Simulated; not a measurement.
# PrOs2C: a trial structure relaxed, part 2 of 3

Where does this trial cell of PrOs2C go when cell and atoms are let free?

DFT PBE, scalar-relativistic, plane waves, PAW; 4f electrons in the core of a trivalent norm-conserving potential. The steps go on from the part before.

## Step 3: A loose first relaxation

input.yaml

```yaml
crystal:
  lattice:
    - [4.02435425, 0.0, 0.0]
    - [-2.01217713, 3.48519302, 0.0]
    - [0.0, 0.0, 6.275861]
  atoms:
    - { symbol: Pr, position: [0.0, 0.0, 0.0] }
    - { symbol: Os, position: [0.33333333, 0.66666667, 0.5] }
    - { symbol: Os, position: [0.66666667, 0.33333333, 0.5] }
    - { symbol: C, position: [0.0, 0.0, 0.5] }
basis:
  ecutwfc: 660
kpoints:
  mp_grid: { grid: [6, 6, 4] }
hamiltonian:
  xc: pbe
  pseudopotentials:
    kind: paw
    paw: { Pr: "pseudopotentials/pbe/nc/lanthanide_3plus/Pr.nc.paw" }
scf:
  occupations: { method: gaussian, width: 0.1 }
  lower_state_search: "off"
output:
  forces: true
  stress: true
  eigenvalues: true
relax:
  adjacent_minimum: "off"
  f_tol: 0.04
  max_steps: 70
  cell: { stress_tol: 0.4 }
```

Run with:

```sh
> dft run input.yaml --threads 1 --pin off --max-ram 2560MiB --backend cpu --events-out ev --progress --plain --runs-dir out
```

The program printed:

```text
Warning: RAYON_NUM_THREADS=1 ignored (pool sized by the plan → 1); use --threads N
Pr: read from a norm-conserving record beside PAW files; such a site has no one-centre terms, and under a hybrid no exact exchange with its core (scaled_semilocal), whatever hamiltonian.pseudopotentials.frozen_core_exchange says
Engine: dft, aarch64-unknown-linux-gnu
Pseudopotentials: kind: paw
Pseudopotential: Pr, nc, valence charge 11, recommended cutoff 653.07327 eV (normal), <dir>
Pseudopotential: Os, paw, valence charge 16, recommended cutoff 420 eV (normal), Os.paw
Pseudopotential: C, paw, valence charge 4, recommended cutoff 420 eV (normal), C.paw
Functional definition: PBE
  parameter kappa = 0.804
  parameter beta = 0.06672455060314922
  exchange = pbe_x(kappa = kappa, mu = beta*pi^2/3)
  correlation = pbe_c(beta = beta)
Crystal: 4 atoms, lattice volume = 88.023 Å³
Basis set: ecut = 660 eV, 3429 PW (Γ), exchange–correlation on 72×72×108 points (8 copies of the dense FFT grid, shifted against one another)
Bands: 29, of which v1, the nominal top of the filled ones, is band 24 counted from 1 (23 counted from 0)
Symmetry: 24 space group operations
Space group: P6/mmm (ITA 191), of the structure as read, at distance tolerance 4.4e-5 Å
k-points: 21 of 144
Non-local potential: Pr, projectors of the file, l = 0: 2, l = 1: 2, l = 2: 2, l = 3: 1
Non-local potential: Os, projectors of the file, l = 0: 3, l = 1: 2, l = 2: 2, l = 3: 1
Non-local potential: C, projectors of the file, l = 0: 2, l = 1: 2, l = 2: 1
PAW form: soft (Blöchl's): semilocal exchange-correlation on the pseudo side does not see the compensation charge
PAW one-centre angular grid: Os, 590 points (default); XC on 64 Gauss nodes
PAW one-centre angular grid: C, 110 points (default); XC on 64 Gauss nodes
Initial density: superposition of atomic densities (chi_scale 0.1, normalization cell, long waves kept (reshape's long-wave potential 0.03 eV rms))
Initial wavefunctions: pseudopotential atomic-orbital guess
Functional: x = pbe(κ = 0.804, μ = 0.2195149727645171), c = pbe(β = 0.06672455060314922)
SCF iter   1: F=—  HF=-24024.142446 eV  |F-HF|=—  |Δ(HF+E_count)|=         —  Δρ=1.28e-1  dr2=7.01e1  ethr=3.10e-3  ⟨swp⟩=5.0  Hψ=2126  notcnv=0
preconditioner: auto → Kerker (q_TF=auto, 2.457 Å⁻¹)  [metal: Δε(μ)=0.033 eV  Ē_g=4.959 eV  σ=0.100 eV  W_gap=0.18  n_scr=22 (ndim 8)  ℏωp=19.0 eV  f_vac=0.000  D(μ)=3.90/eV (n_scr^D=34)]
SCF iter   2: F=—  HF=-24018.741868 eV  |F-HF|=—  |Δ(HF+E_count)|=    5.40e0  Δρ=4.04e-2  dr2=5.07e0  ethr=3.10e-3  ⟨swp⟩=4.0  Hψ=1406  notcnv=0  defer=11
SCF iter   3: F=—  HF=-24018.312568 eV  |F-HF|=—  |Δ(HF+E_count)|=   4.29e-1  Δρ=1.31e-2  dr2=3.49e-1  ethr=3.10e-3  ⟨swp⟩=2.1  Hψ=848  notcnv=0  defer=10
SCF iter   4: F=—  HF=-24018.261046 eV  |F-HF|=—  |Δ(HF+E_count)|=   5.15e-2  Δρ=4.80e-3  dr2=1.93e-2  ethr=7.43e-4  ⟨swp⟩=2.0  Hψ=763  notcnv=0  defer=10
SCF iter   5: F=—  HF=-24018.257888 eV  |F-HF|=—  |Δ(HF+E_count)|=   3.16e-3  Δρ=1.66e-3  dr2=3.12e-3  ethr=4.10e-5  ⟨swp⟩=2.8  Hψ=963  notcnv=0  defer=4
SCF iter   6: F=—  HF=-24018.257415 eV  |F-HF|=—  |Δ(HF+E_count)|=   4.73e-4  Δρ=4.33e-4  dr2=2.77e-4  ethr=6.63e-6  ⟨swp⟩=2.0  Hψ=872  notcnv=0  defer=4
SCF iter   7: F=—  HF=-24018.257392 eV  |F-HF|=—  |Δ(HF+E_count)|=   2.21e-5  Δρ=8.48e-5  dr2=1.01e-5  ethr=5.89e-7  ⟨swp⟩=2.0  Hψ=891  notcnv=0  defer=4
SCF iter   8: F=—  HF=-24018.257409 eV  |F-HF|=—  |Δ(HF+E_count)|=   1.62e-5  Δρ=2.10e-5  dr2=6.34e-7  ethr=2.14e-8  ⟨swp⟩=2.0  Hψ=921  notcnv=0  defer=4
SCF iter   9: F=-24018.257409 eV  HF=-24018.257409 eV  |F-HF|=3.56e-8  |Δ(HF+E_count)|=   3.59e-8  Δρ=5.84e-6  dr2=4.83e-8  ethr=2.13e-10  ⟨swp⟩=6.5  Hψ=2567  notcnv=0
SCF 1 converged in 9 iterations: F = -24018.257409 eV  dr2 = 4.83e-8
relax step   1: F+E_penalty+E_count = -24018.25740861 eV  Δ(F+E_penalty+E_count) = +0.000e0 eV  max|allowed force component| = 7.401e-17 eV/Å  Δτ_max = 0.0000 Å  P = -1.096 GPa  Ω = 88.023 Å³  (9 SCF iters, dr2 threshold 1.00e-7 eV, accepted)
Crystal: 4 atoms, lattice volume = 86.004 Å³
Basis set: ecut = 660 eV, 3343 PW (Γ), exchange–correlation on 72×72×108 points (8 copies of the dense FFT grid, shifted against one another)
Initial density: handed on by an earlier stage of this run
Initial wavefunctions: those handed on with the density
iter 1 solved again at ethr=3.72e-4 eV; its pass at ethr=3.10e-3 eV (dr2=1.75e-1 eV) is discarded
SCF iter   1: F=—  HF=-24018.998084 eV  |F-HF|=—  |Δ(HF+E_count)|=         —  Δρ=1.09e-2  dr2=1.76e-1  ethr=3.72e-4  ⟨swp⟩=1.0  Hψ=3436  notcnv=0
preconditioner: auto → Kerker (q_TF=auto, 2.467 Å⁻¹)  [metal: Δε(μ)=0.082 eV  Ē_g=8.757 eV  σ=0.100 eV  W_gap=0.43  n_scr=22 (ndim 8)  ℏωp=21.6 eV  f_vac=0.000  D(μ)=1.82/eV (n_scr^D=8)]
SCF iter   2: F=—  HF=-24018.973419 eV  |F-HF|=—  |Δ(HF+E_count)|=   2.47e-2  Δρ=5.09e-3  dr2=4.61e-2  ethr=3.72e-4  ⟨swp⟩=1.0  Hψ=609  notcnv=0
SCF iter   3: F=—  HF=-24018.963178 eV  |F-HF|=—  |Δ(HF+E_count)|=   1.02e-2  Δρ=1.33e-3  dr2=3.38e-3  ethr=9.82e-5  ⟨swp⟩=1.5  Hψ=629  notcnv=0
SCF iter   4: F=—  HF=-24018.962476 eV  |F-HF|=—  |Δ(HF+E_count)|=   7.02e-4  Δρ=3.43e-4  dr2=1.25e-4  ethr=7.20e-6  ⟨swp⟩=2.2  Hψ=926  notcnv=0
SCF iter   5: F=—  HF=-24018.962505 eV  |F-HF|=—  |Δ(HF+E_count)|=   2.91e-5  Δρ=7.58e-5  dr2=6.40e-6  ethr=2.67e-7  ⟨swp⟩=2.2  Hψ=910  notcnv=0
SCF iter   6: F=-24018.962507 eV  HF=-24018.962507 eV  |F-HF|=7.04e-8  |Δ(HF+E_count)|=   1.16e-6  Δρ=1.97e-5  dr2=3.40e-7  ethr=8.51e-10  ⟨swp⟩=5.2  Hψ=2802  notcnv=0
SCF 2 converged in 6 iterations: F = -24018.962507 eV  dr2 = 3.40e-7
relax step   2: F+E_penalty+E_count = -24018.96250662 eV  Δ(F+E_penalty+E_count) = -7.051e-1 eV  max|allowed force component| = 1.388e-16 eV/Å  Δτ_max = 0.0000 Å  P = -5.513 GPa  Ω = 86.004 Å³  energy of the carried Pulay correction = +5.682e-5 eV  (6 SCF iters, dr2 threshold 4.00e-7 eV, accepted)
Crystal: 4 atoms, lattice volume = 82.587 Å³
Basis set: ecut = 660 eV, 3197 PW (Γ), exchange–correlation on 72×72×108 points (8 copies of the dense FFT grid, shifted against one another)
iter 1 solved again at ethr=3.06e-4 eV; its pass at ethr=3.10e-3 eV (dr2=1.44e-1 eV) is discarded
SCF iter   1: F=—  HF=-24019.621963 eV  |F-HF|=—  |Δ(HF+E_count)|=         —  Δρ=1.03e-2  dr2=1.44e-1  ethr=3.06e-4  ⟨swp⟩=1.4  Hψ=3404  notcnv=0
preconditioner: auto → Kerker (q_TF=auto, 2.484 Å⁻¹)  [metal: Δε(μ)=0.097 eV  Ē_g=8.810 eV  σ=0.100 eV  W_gap=0.44  n_scr=22 (ndim 8)  ℏωp=22.0 eV  f_vac=0.000  D(μ)=1.61/eV (n_scr^D=8)]
SCF iter   2: F=—  HF=-24019.600844 eV  |F-HF|=—  |Δ(HF+E_count)|=   2.11e-2  Δρ=4.83e-3  dr2=3.60e-2  ethr=3.06e-4  ⟨swp⟩=1.2  Hψ=617  notcnv=0
preconditioner: auto → Resta (q_TF=auto, 2.484 Å⁻¹)  ε∞=7.3  [insulator: Δε(μ)=0.131 eV  Ē_g=8.799 eV  σ=0.100 eV  W_gap=0.59  n_scr=22 (ndim 8)  ℏωp=22.0 eV  f_vac=0.000  D(μ)=1.56/eV (n_scr^D=8)  ε∞_Penn≈7.3]
SCF iter   3: F=—  HF=-24019.592193 eV  |F-HF|=—  |Δ(HF+E_count)|=   8.65e-3  Δρ=1.00e-3  dr2=1.73e-3  ethr=7.66e-5  ⟨swp⟩=2.1  Hψ=809  notcnv=0
SCF iter   4: F=—  HF=-24019.591807 eV  |F-HF|=—  |Δ(HF+E_count)|=   3.87e-4  Δρ=2.59e-4  dr2=6.13e-5  ethr=3.67e-6  ⟨swp⟩=2.1  Hψ=907  notcnv=0
SCF iter   5: F=—  HF=-24019.591817 eV  |F-HF|=—  |Δ(HF+E_count)|=   9.90e-6  Δρ=3.97e-5  dr2=1.49e-6  ethr=1.30e-7  ⟨swp⟩=2.0  Hψ=898  notcnv=0
SCF iter   6: F=-24019.591817 eV  HF=-24019.591817 eV  |F-HF|=6.22e-8  |Δ(HF+E_count)|=   3.89e-7  Δρ=9.96e-6  dr2=1.27e-7  ethr=8.51e-10  ⟨swp⟩=6.8  Hψ=2491  notcnv=0
the search or the solves at the SCF's close seem to have found levels that the self-consistency loop had missed (the run counts 1). By its estimate they hold under 1e-12 electrons; where the run keeps them, the occupations were computed again with them
SCF 3 converged in 6 iterations: F = -24019.591817 eV  dr2 = 1.27e-7
relax step   3: F+E_penalty+E_count = -24019.59181695 eV  Δ(F+E_penalty+E_count) = -6.293e-1 eV  max|allowed force component| = 7.864e-17 eV/Å  Δτ_max = 0.0000 Å  P = -5.924 GPa  Ω = 82.587 Å³  energy of the carried Pulay correction = +1.580e-4 eV  (6 SCF iters, dr2 threshold 4.00e-7 eV, accepted)
Crystal: 4 atoms, lattice volume = 78.757 Å³
Basis set: ecut = 660 eV, 3005 PW (Γ), exchange–correlation on 72×72×108 points (8 copies of the dense FFT grid, shifted against one another)
iter 1 solved again at ethr=3.18e-4 eV; its pass at ethr=3.10e-3 eV (dr2=1.49e-1 eV) is discarded
SCF iter   1: F=—  HF=-24020.141021 eV  |F-HF|=—  |Δ(HF+E_count)|=         —  Δρ=1.06e-2  dr2=1.49e-1  ethr=3.18e-4  ⟨swp⟩=1.6  Hψ=3407  notcnv=0
preconditioner: auto → Resta (q_TF=auto, 2.503 Å⁻¹)  ε∞=7.4  [insulator: Δε(μ)=0.156 eV  Ē_g=8.875 eV  σ=0.100 eV  W_gap=0.67  n_scr=22 (ndim 8)  ℏωp=22.5 eV  f_vac=0.000  D(μ)=1.44/eV (n_scr^D=8)  ε∞_Penn≈7.4]
SCF iter   2: F=—  HF=-24020.115992 eV  |F-HF|=—  |Δ(HF+E_count)|=   2.50e-2  Δρ=4.47e-3  dr2=2.75e-2  ethr=3.17e-4  ⟨swp⟩=1.6  Hψ=651  notcnv=0
SCF iter   3: F=—  HF=-24020.109299 eV  |F-HF|=—  |Δ(HF+E_count)|=   6.69e-3  Δρ=9.28e-4  dr2=1.13e-3  ethr=5.85e-5  ⟨swp⟩=2.1  Hψ=839  notcnv=0
SCF iter   4: F=—  HF=-24020.109019 eV  |F-HF|=—  |Δ(HF+E_count)|=   2.80e-4  Δρ=2.11e-4  dr2=3.90e-5  ethr=2.41e-6  ⟨swp⟩=2.0  Hψ=935  notcnv=0
SCF iter   5: F=—  HF=-24020.109024 eV  |F-HF|=—  |Δ(HF+E_count)|=   5.17e-6  Δρ=4.99e-5  dr2=4.06e-6  ethr=8.31e-8  ⟨swp⟩=2.0  Hψ=880  notcnv=0
SCF iter   6: F=-24020.109024 eV  HF=-24020.109024 eV  |F-HF|=1.46e-8  |Δ(HF+E_count)|=   1.56e-7  Δρ=1.61e-5  dr2=1.51e-7  ethr=8.51e-10  ⟨swp⟩=5.0  Hψ=2526  notcnv=0
the search or the solves at the SCF's close seem to have found levels that the self-consistency loop had missed (the run counts 1). By its estimate they hold under 1e-12 electrons; where the run keeps them, the occupations were computed again with them
SCF 4 converged in 6 iterations: F = -24020.109024 eV  dr2 = 1.51e-7
relax step   4: F+E_penalty+E_count = -24020.10902410 eV  Δ(F+E_penalty+E_count) = -5.172e-1 eV  max|allowed force component| = 7.401e-17 eV/Å  Δτ_max = 0.0000 Å  P = -4.056 GPa  Ω = 78.757 Å³  energy of the carried Pulay correction = +2.769e-4 eV  (6 SCF iters, dr2 threshold 4.00e-7 eV, accepted)
Crystal: 4 atoms, lattice volume = 75.168 Å³
Basis set: ecut = 660 eV, 2895 PW (Γ), exchange–correlation on 72×72×108 points (8 copies of the dense FFT grid, shifted against one another)
iter 1 solved again at ethr=3.87e-4 eV; its pass at ethr=3.10e-3 eV (dr2=1.82e-1 eV) is discarded
SCF iter   1: F=—  HF=-24020.420763 eV  |F-HF|=—  |Δ(HF+E_count)|=         —  Δρ=1.18e-2  dr2=1.81e-1  ethr=3.87e-4  ⟨swp⟩=1.4  Hψ=3504  notcnv=0
preconditioner: auto → Kerker (q_TF=auto, 2.523 Å⁻¹)  [metal: Δε(μ)=0.070 eV  Ē_g=8.902 eV  σ=0.100 eV  W_gap=0.37  n_scr=22 (ndim 8)  ℏωp=23.1 eV  f_vac=0.000  D(μ)=1.80/eV (n_scr^D=8)]
SCF iter   2: F=—  HF=-24020.393223 eV  |F-HF|=—  |Δ(HF+E_count)|=   2.75e-2  Δρ=5.40e-3  dr2=4.09e-2  ethr=3.85e-4  ⟨swp⟩=1.6  Hψ=631  notcnv=0
SCF iter   3: F=—  HF=-24020.383671 eV  |F-HF|=—  |Δ(HF+E_count)|=   9.55e-3  Δρ=1.20e-3  dr2=2.04e-3  ethr=8.71e-5  ⟨swp⟩=2.0  Hψ=751  notcnv=0
SCF iter   4: F=—  HF=-24020.383082 eV  |F-HF|=—  |Δ(HF+E_count)|=   5.89e-4  Δρ=3.25e-4  dr2=1.58e-4  ethr=4.33e-6  ⟨swp⟩=2.0  Hψ=956  notcnv=0
SCF iter   5: F=—  HF=-24020.383057 eV  |F-HF|=—  |Δ(HF+E_count)|=   2.58e-5  Δρ=8.74e-5  dr2=1.40e-5  ethr=3.37e-7  ⟨swp⟩=2.0  Hψ=886  notcnv=0
SCF iter   6: F=-24020.383055 eV  HF=-24020.383055 eV  |F-HF|=8.27e-8  |Δ(HF+E_count)|=   1.50e-6  Δρ=2.12e-5  dr2=3.62e-7  ethr=8.51e-10  ⟨swp⟩=5.6  Hψ=2922  notcnv=0
the search or the solves at the SCF's close seem to have found levels that the self-consistency loop had missed (the run counts 1). By its estimate they hold under 1e-12 electrons; where the run keeps them, the occupations were computed again with them
SCF 5 converged in 6 iterations: F = -24020.383055 eV  dr2 = 3.62e-7
relax step   5: F+E_penalty+E_count = -24020.38305506 eV  Δ(F+E_penalty+E_count) = -2.740e-1 eV  max|allowed force component| = 6.014e-17 eV/Å  Δτ_max = 0.0000 Å  P = -0.824 GPa  Ω = 75.168 Å³  energy of the carried Pulay correction = +3.933e-4 eV  (6 SCF iters, dr2 threshold 4.00e-7 eV, accepted)
Crystal: 4 atoms, lattice volume = 74.534 Å³
iter 1 solved again at ethr=1.34e-5 eV; its pass at ethr=3.10e-3 eV (dr2=6.30e-3 eV) is discarded
SCF iter   1: F=—  HF=-24020.389948 eV  |F-HF|=—  |Δ(HF+E_count)|=         —  Δρ=2.16e-3  dr2=5.98e-3  ethr=1.34e-5  ⟨swp⟩=2.0  Hψ=3049  notcnv=0
preconditioner: auto → Kerker (q_TF=auto, 2.526 Å⁻¹)  [metal: Δε(μ)=0.046 eV  Ē_g=8.888 eV  σ=0.100 eV  W_gap=0.25  n_scr=22 (ndim 8)  ℏωp=23.2 eV  f_vac=0.000  D(μ)=2.26/eV (n_scr^D=20)]
SCF iter   2: F=—  HF=-24020.389049 eV  |F-HF|=—  |Δ(HF+E_count)|=   8.98e-4  Δρ=9.38e-4  dr2=1.25e-3  ethr=1.27e-5  ⟨swp⟩=1.6  Hψ=630  notcnv=0
SCF iter   3: F=—  HF=-24020.388780 eV  |F-HF|=—  |Δ(HF+E_count)|=   2.69e-4  Δρ=2.00e-4  dr2=4.73e-5  ethr=2.65e-6  ⟨swp⟩=2.0  Hψ=781  notcnv=0
SCF iter   4: F=—  HF=-24020.388768 eV  |F-HF|=—  |Δ(HF+E_count)|=   1.26e-5  Δρ=5.23e-5  dr2=3.39e-6  ethr=1.01e-7  ⟨swp⟩=2.0  Hψ=905  notcnv=0
SCF iter   5: F=—  HF=-24020.388767 eV  |F-HF|=—  |Δ(HF+E_count)|=   6.35e-7  Δρ=1.63e-5  dr2=6.20e-7  ethr=7.20e-9  ⟨swp⟩=2.1  Hψ=887  notcnv=0
SCF iter   6: F=-24020.388767 eV  HF=-24020.388767 eV  |F-HF|=9.87e-9  |Δ(HF+E_count)|=   1.05e-7  Δρ=6.06e-6  dr2=2.35e-8  ethr=8.51e-10  ⟨swp⟩=5.0  Hψ=2229  notcnv=0
SCF 6 converged in 6 iterations: F = -24020.388767 eV  dr2 = 2.35e-8
relax step   6: F+E_penalty+E_count = -24020.38876711 eV  Δ(F+E_penalty+E_count) = -5.712e-3 eV  max|allowed force component| = 2.776e-17 eV/Å  Δτ_max = 0.0000 Å  P = +0.119 GPa  Ω = 74.534 Å³  energy of the carried Pulay correction = +4.145e-4 eV  (6 SCF iters, dr2 threshold 4.00e-7 eV, accepted)
Basis set: ecut = 660 eV, 2895 PW (Γ), exchange–correlation on 72×72×90 points (8 copies of the dense FFT grid, shifted against one another)
Initial wavefunctions: pseudopotential atomic-orbital guess (no wavefunctions were taken with the density)
iter 1 solved again at ethr=2.28e-7 eV; its pass at ethr=3.10e-3 eV (dr2=1.07e-4 eV) is discarded
SCF iter   1: F=—  HF=-24020.388452 eV  |F-HF|=—  |Δ(HF+E_count)|=         —  Δρ=1.57e-4  dr2=4.26e-7  ethr=2.28e-7  ⟨swp⟩=3.1  Hψ=3854  notcnv=0
preconditioner: auto → Kerker (q_TF=auto, 2.526 Å⁻¹)  [metal: Δε(μ)=0.054 eV  Ē_g=8.882 eV  σ=0.100 eV  W_gap=0.30  n_scr=22 (ndim 8)  ℏωp=23.2 eV  f_vac=0.000  D(μ)=2.37/eV (n_scr^D=20)]
SCF iter   2: F=—  HF=-24020.388481 eV  |F-HF|=—  |Δ(HF+E_count)|=   2.90e-5  Δρ=7.98e-5  dr2=1.15e-7  ethr=9.06e-10  ⟨swp⟩=2.3  Hψ=1064  notcnv=0
iter 3 did not close the SCF: its close was put off for the readings that it lacked (scf_convergence_deferred on its scf_iter line)
SCF iter   3: F=-24020.388495 eV  HF=-24020.388495 eV  |F-HF|=6.22e-10  |Δ(HF+E_count)|=   1.32e-5  Δρ=1.72e-6  dr2=1.97e-9  ethr=2.45e-10  ⟨swp⟩=2.0  Hψ=934  notcnv=0
iter 4 did not close the SCF: its close was put off for the readings that it lacked (scf_convergence_deferred on its scf_iter line)
SCF iter   4: F=-24020.388495 eV  HF=-24020.388495 eV  |F-HF|=6.80e-10  |Δ(HF+E_count)|=  5.93e-10  Δρ=9.15e-7  dr2=5.22e-10  ethr=4.19e-12  ⟨swp⟩=2.6  Hψ=1026  notcnv=0
iter 5 did not close the SCF: its close was put off for the readings that it lacked (scf_convergence_deferred on its scf_iter line)
SCF iter   5: F=-24020.388495 eV  HF=-24020.388495 eV  |F-HF|=4.73e-11  |Δ(HF+E_count)|=  8.29e-10  Δρ=3.48e-7  dr2=9.03e-11  ethr=1.11e-12  ⟨swp⟩=2.8  Hψ=1093  notcnv=0
SCF iter   6: F=-24020.388495 eV  HF=-24020.388495 eV  |F-HF|=0.00e0  |Δ(HF+E_count)|=  7.28e-12  Δρ=7.32e-8  dr2=5.06e-12  ethr=1.00e-12  ⟨swp⟩=2.0  Hψ=1610  notcnv=0
SCF 7 converged in 6 iterations: F = -24020.388495 eV  dr2 = 5.06e-12
relax step   7: F+E_penalty+E_count = -24020.38849456 eV  Δ(F+E_penalty+E_count) = +2.726e-4 eV  max|allowed force component| = 8.789e-17 eV/Å  Δτ_max = 0.0000 Å  P = +0.118 GPa  Ω = 74.534 Å³  stress off target by 2.38e-1 GPa  SCF on the basis re-selected at this cell (its energy is not comparable with the rows above)  (6 SCF iters)
basis re-selected at this cell: Δ(F+E_penalty+E_count) = +2.726e-4 eV, ΔP = -0.001 GPa vs the last step (what re-selecting the basis moved, of the pressure what is left beyond the Pulay correction that the steps carried, after the strain that the cell walked since its last selection, with what the two solves' SCF thresholds leave and, on support functions, any second-order correction that the steps lacked; it is no measure of the basis error at this ecutwfc). The dense FFT grid was sized anew with the basis: this SCF ran on 36×36×45 points, the steps before it on 36×36×54, so part of this shift can come from that change (see relax.cell in the input reference). This SCF's stress stands 2.38e-1 GPa from its target on what of the cell is left free (relax.cell.stress_tol is 4.00e-1 GPa) and its largest allowed force component is 8.79e-17 eV/Å (relax.f_tol is 4.00e-2 eV/Å): within both
SCF converged after 6 iterations
Free energy (F): -24020.388495 eV
Harris-Foulkes:  -24020.388495 eV  (|F-HF|=0.00e0)
Internal energy: -24020.376642 eV  (E = F + TS)
E sigma→0 (E₀):  -24020.382568 eV
Entropy (-TS):   -0.011853 eV (-2.963 meV/atom)
Fermi energy:    15.739804 eV
--- Per-component energies (eV) ---
  E_band       = -440.534416
  E_kinetic    = 1440.753432
  E_local      = -3911.255607  (includes V_loc(G=0)·N_el)
  E_nonlocal   = 87.198083
  E_hartree    = 1583.392813
  E_xc         = -812.353658
  E_vxc        = -798.744302  (∫ρ·V_xc dr)
  E_paw        = -18122.512627  (= ΣΔE_a)
  E_vpaw       = -425.271352  (= ΣTr[D̂ρ^β])
  E_aug_tail   = -0.000171  (compensation charges beyond the density's cutoff)
  E_ewald      = -4285.598905
  E_smearing   = -0.011853  (= −TS)
  E_closure    = 0.000000  (closes the sum)
  Σ components = -24020.388495   (vs F -24020.388495, Δ=0.00e0)
--- Forces (eV/Å), atoms counted from 1 ---
  atom   1  Pr     0.00000000     0.00000000     0.00000000
  atom   2  Os    -0.00000000     0.00000000     0.00000000
  atom   3  Os     0.00000000    -0.00000000     0.00000000
  atom   4  C     -0.00000000     0.00000000     0.00000000
  max |Σ_I F_I| component: 1.85e-17 eV/Å
--- Stress (GPa, compression-positive) ---
        0.058665      -0.000000       0.000000
       -0.000000       0.058665       0.000000
        0.000000       0.000000       0.237891
  P = ⅓ Tr σ = 0.1184 GPa (1.184 kbar)
--- Band table (eV; the first three rows and the last of 21) ---
  k-point 0: bands = ["-71.0191", "-70.7887", "-31.1069", "-31.1069", "-30.2132", "-29.9611", "-29.9611", "-29.9141", "-20.4432", "-2.5180", "-2.3257", "-2.3257", "2.9658", "9.7100", "9.7100", "11.0450", "12.0168", "12.0168", "12.7530", "12.7530", "13.6304", "14.3352", "14.6546", "14.6546", "15.2194", "17.1546", "17.1546", "18.9992", "19.1850"]
  k-point 1: bands = ["-71.0191", "-70.7887", "-31.1069", "-31.1069", "-30.2134", "-29.9611", "-29.9611", "-29.9142", "-20.4414", "-2.6727", "-2.3229", "-2.3229", "3.4809", "9.5790", "9.5790", "11.4087", "11.8808", "11.8808", "12.7766", "12.7766", "12.9891", "13.8656", "14.9927", "14.9927", "15.3797", "16.0069", "17.6750", "17.6750", "19.6742"]
  k-point 2: bands = ["-71.0191", "-70.7887", "-31.1069", "-31.1069", "-30.2137", "-29.9611", "-29.9611", "-29.9142", "-20.4395", "-2.8128", "-2.3201", "-2.3201", "4.0495", "9.4585", "9.4585", "11.4866", "11.7618", "11.7618", "12.7046", "12.7925", "12.7925", "13.7451", "14.3412", "15.3457", "15.3457", "15.5570", "18.3159", "18.3159", "19.3873"]
  k-point 20: bands = ["-70.9046", "-70.9046", "-31.2535", "-30.5424", "-30.5424", "-30.0647", "-30.0647", "-29.7989", "-20.4169", "-2.6736", "-2.5330", "-2.5330", "5.0021", "9.7195", "9.7195", "9.8143", "11.5563", "11.8848", "11.8848", "12.9179", "12.9179", "13.6505", "13.6505", "14.3544", "16.5433", "16.5433", "16.7726", "18.8267", "20.6197"]
--- Relaxed structure (6 steps of the walk, 6 accepted, 1 SCFs on fresh bases) ---
  F+E_penalty+E_count = -24020.38849456 eV   max|allowed force component| = 8.789e-17 eV/Å   (the final SCF, on the basis selected at the relaxed cell)
  cell:  # Å, volume = 74.5339 Å³
    - [4.151444530606693, 2.9779157448887764e-9, 0.0]
    - [-2.0757222678822975, 3.5952564244184027, 0.0]
    - [0.0, 0.0, 4.99372551276561]
  atoms:
    - { symbol: Pr, position: [9.337137871622544e-35, 4.317215028178423e-35, 0.0] }
    - { symbol: Os, position: [0.3333333333333333, 0.6666666666666665, 0.49999999999999994] }
    - { symbol: Os, position: [0.6666666666666666, 0.33333333333333326, 0.49999999999999994] }
    - { symbol: C, position: [-6.245571090459584e-35, -1.2491142165399727e-34, 0.49999999999999994] }
```

It took 74 s on 1 thread of Arm Neoverse N1, shared host; peak memory 0.41 GiB.

The steps of the relaxation:

| step | energy from step 1 (eV/cell) | largest force component (eV/Å) | pressure (GPa) | volume (Å³) |
| --- | --- | --- | --- | --- |
| 1 | 0.0000 | 0.0000 | -1.10 | 88.02 |
| 2 | -0.7051 | 0.0000 | -5.51 | 86.00 |
| 3 | -1.3344 | 0.0000 | -5.92 | 82.59 |
| 4 | -1.8516 | 0.0000 | -4.06 | 78.76 |
| 5 | -2.1256 | 0.0000 | -0.82 | 75.17 |
| 6 | -2.1314 | 0.0000 | 0.12 | 74.53 |
| 7 | -2.1311 | 0.0000 | 0.12 | 74.53 |

Step 1 is the start. Step 7 repeats the geometry before it on a plane-wave basis chosen anew for that cell, so its energy need not be comparable with the rows above.

|  | before | after | change |
| --- | --- | --- | --- |
| a (Å) | 4.024 | 4.151 | +3.2 % |
| b (Å) | 4.024 | 4.151 | +3.2 % |
| c (Å) | 6.276 | 4.994 | -20.4 % |
| volume (Å³/atom) | 22.01 | 18.63 | -15.3 % |
| shortest distance (Å) | 2.323 | 2.397 | +3.2 % |
| space group (0.01 Å) | P6/mmm | P6/mmm | same |

Forces and stress were held to the start's 24 operations: a distortion of lower symmetry was not tested.

(Continued in part 3 of 3.)
